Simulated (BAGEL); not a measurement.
**UHF/3-21G (density fitting with qzvpp-jkfit) run of C2H4F2N (SMILES CN[C](F)F)**

What is the electronic atomisation energy of C2H4F2N at UHF/3-21G (density fitting with qzvpp-jkfit)? 

The results are computed with BAGEL 1.2.2.

16 further runs of the same task are left out: 16 set aside as unsound or not needed.

## (1) Starting point

C2H4F2N: 9 atoms, total charge 0, spin state doublet. SMILES: `CN[C](F)F`. Geometry: relaxed at GFN2-xTB. This is one conformer, not always the lowest.

Bond lengths: C1–N2 1.444 Å, N2–C3 1.375 Å, C3–F4 1.359 Å, C3–F5 1.352 Å, C1–H6 1.088 Å, C1–H7 1.088 Å, C1–H8 1.096 Å, N2–H9 1.010 Å. Some angles: C1–N2–C3 122.3°, N2–C3–F4 114.7°, N2–C3–F5 116.0°, F4–C3–F5 109.0°, C1–N2–H9 116.9°, C3–N2–H9 114.3°, N2–C1–H6 108.9°, N2–C1–H7 108.8°, N2–C1–H8 112.0°, H6–C1–H7 109.2°.

## (2) A single-point energy at UHF/3-21G (density fitting with qzvpp-jkfit)

hf.json reads:

```json
{ "bagel" : [

{
  "title" : "molecule",
  "basis" : "3-21g",
  "df_basis" : "qzvpp-jkfit",
  "angstrom" : true,
  "geometry" : [
    { "atom" : "C", "xyz" : [      -0.932280,       0.211670,      -0.567540 ] },
    { "atom" : "N", "xyz" : [      -0.084110,       0.168060,       0.600880 ] },
    { "atom" : "C", "xyz" : [       1.285570,       0.085890,       0.511240 ] },
    { "atom" : "F", "xyz" : [       1.858000,      -0.807790,       1.360600 ] },
    { "atom" : "F", "xyz" : [       1.788570,      -0.102860,      -0.729450 ] },
    { "atom" : "H", "xyz" : [      -1.883370,       0.665110,      -0.296930 ] },
    { "atom" : "H", "xyz" : [      -0.448980,       0.820360,      -1.329160 ] },
    { "atom" : "H", "xyz" : [      -1.110620,      -0.786630,      -0.982370 ] },
    { "atom" : "H", "xyz" : [      -0.472790,      -0.253820,       1.432730 ] }
  ]
},

{
  "title" : "uhf",
  "nopen" : 1
},

{
  "title" : "print",
  "file" : "orbitals.molden",
  "orbitals" : true
}

]}
```

Command:

```sh
BAGEL_NUM_THREADS=1 BAGEL hf.json > hf.out
```

Standard output:

```text
* using 1 threads per process

  ===============================================================
  ===============================================================

  *** Geometry ***

  { "atom" : "C", "xyz" : [     -1.761754,      0.399998,     -1.072495 ] },
  { "atom" : "N", "xyz" : [     -0.158945,      0.317587,      1.135499 ] },
  { "atom" : "C", "xyz" : [      2.429375,      0.162309,      0.966104 ] },
  { "atom" : "F", "xyz" : [      3.511111,     -1.526502,      2.571161 ] },
  { "atom" : "F", "xyz" : [      3.379907,     -0.194377,     -1.378461 ] },
  { "atom" : "H", "xyz" : [     -3.559053,      1.256876,     -0.561116 ] },
  { "atom" : "H", "xyz" : [     -0.848449,      1.550256,     -2.511748 ] },
  { "atom" : "H", "xyz" : [     -2.098768,     -1.486515,     -1.856410 ] },
  { "atom" : "H", "xyz" : [     -0.893444,     -0.479650,      2.707467 ] },

  Number of auxiliary basis functions:      453

  Since a DF basis is specified, we compute 2- and 3-index integrals:
    o Being stored without compression. Storage requirement is 0.010 GB

  Number of basis functions:       53
  Number of electrons      :       41

    * METHOD: MOLECULE                             0.20

  *** Open-shell HF ***

  === Nuclear Repulsion ===
   185.6179793967

      * DIIS with orbital gradients will be used.

  === UHF iteration (3-21g) ===
      0       -329.36685702          0.05124332           0.07
      1       -329.49153964          0.02778062           0.07
      2       -329.52048493          0.01533337           0.07
      3       -329.53162008          0.00143087           0.07
      4       -329.53239257          0.00051677           0.07
      5       -329.53250184          0.00023003           0.07
      6       -329.53255240          0.00006427           0.07
      7       -329.53255954          0.00003126           0.07
      8       -329.53256157          0.00001367           0.07
      9       -329.53256206          0.00000443           0.07
     10       -329.53256211          0.00000208           0.07
     11       -329.53256212          0.00000092           0.08
     12       -329.53256212          0.00000041           0.07
     13       -329.53256212          0.00000019           0.07
     14       -329.53256212          0.00000011           0.08
     15       -329.53256212          0.00000006           0.07
     16       -329.53256212          0.00000002           0.07
     17       -329.53256212          0.00000001           0.07
     18       -329.53256212          0.00000001           0.08
    * SCF iteration converged.

    * S^2 (UHF) is 0.7563

    * Permanent dipole moment:
           (    1.170420,    -0.043294,     0.012698) a.u.

    * METHOD: UHF                                  1.47

    * METHOD: PRINT                                0.01

  ===============================================================
```

Wall time 2.1 s (1 thread of Intel Xeon Platinum 8488C (Sapphire Rapids), shared host); peak memory 0.08 GiB.

## (3) The C atom at the same level

input.json reads:

```json
{ "bagel": [

{
  "title": "molecule",
  "basis": "3-21g",
  "df_basis": "qzvpp-jkfit",
  "angstrom": true,
  "geometry": [
    { "atom": "C", "xyz": [       0.000000,       0.000000,       0.000000 ] }
  ]
},

{ "title": "uhf", "nopen": 2 },

{ "title": "print", "file": "orbitals.molden", "orbitals": true }

]}
```

Run the same way, it converges to -37.48108 Eh (log not shown).

## (4) The F atom, same level

job.json reads:

```json
{ "bagel": [

{
  "title": "molecule",
  "basis": "3-21g",
  "df_basis": "qzvpp-jkfit",
  "angstrom": true,
  "geometry": [
    { "atom": "F", "xyz": [    0.000000,    0.000000,    0.000000 ] }
  ]
},
{
  "title": "uhf",
  "nopen": 1
},
{
  "title": "print",
  "file": "orbitals.molden",
  "orbitals": true
}

]}
```

Run the same way, it converges to -98.84494 Eh (log not shown).

## (5) The H atom

hf.json reads:

```json
{ "bagel" : [

{
  "title" : "molecule",
  "basis" : "3-21g",
  "df_basis" : "qzvpp-jkfit",
  "angstrom" : true,
  "geometry" : [
    { "atom" : "H", "xyz" : [       0.000000,       0.000000,       0.000000 ] }
  ]
},

{ "title" : "uhf", "nopen" : 1 },

{ "title" : "print", "file" : "orbitals.molden", "orbitals" : true }

]}
```

Run the same way, it converges to -0.49620 Eh (log not shown).

## (6) The N atom

calc.json reads:

```json
{ "bagel": [

{
  "title": "molecule",
  "basis": "3-21g",
  "df_basis": "qzvpp-jkfit",
  "angstrom": true,
  "geometry": [
    { "atom": "N", "xyz": [       0.000000,       0.000000,       0.000000 ] }
  ]
},

{ "title": "uhf", "charge": 0, "nopen": 3 },

{ "title": "print", "file": "orbitals.molden", "orbitals": true }

]}
```

Run the same way, it converges to -54.10535 Eh (log not shown).

## (7) Results

At UHF/3-21G (density fitting with qzvpp-jkfit):

```
                     quantity          value
       molecule: total energy  -329.53256 Eh
      molecule: dipole moment         2.98 D
               molecule: ⟨S²⟩          0.756
         C atom: total energy   -37.48108 Eh
        C atom: dipole moment         0.00 D
                 C atom: ⟨S²⟩          2.001
         F atom: total energy   -98.84494 Eh
        F atom: dipole moment         0.00 D
                 F atom: ⟨S²⟩          0.750
         H atom: total energy    -0.49620 Eh
        H atom: dipole moment         0.00 D
                 H atom: ⟨S²⟩          0.750
         N atom: total energy   -54.10535 Eh
        N atom: dipole moment         0.00 D
                 N atom: ⟨S²⟩          3.752
electronic atomisation energy      21.507 eV
```

What this shows: Taking the molecule apart into free atoms costs 21.51 eV (496 kcal/mol), before zero-point energy and without spin-orbit coupling. Hartree–Fock lacks the correlation of the bonding pairs, which as a rule makes this value much too low; in minimal bases other errors can mask that. The basis has no polarisation functions, which makes bonds too weak.
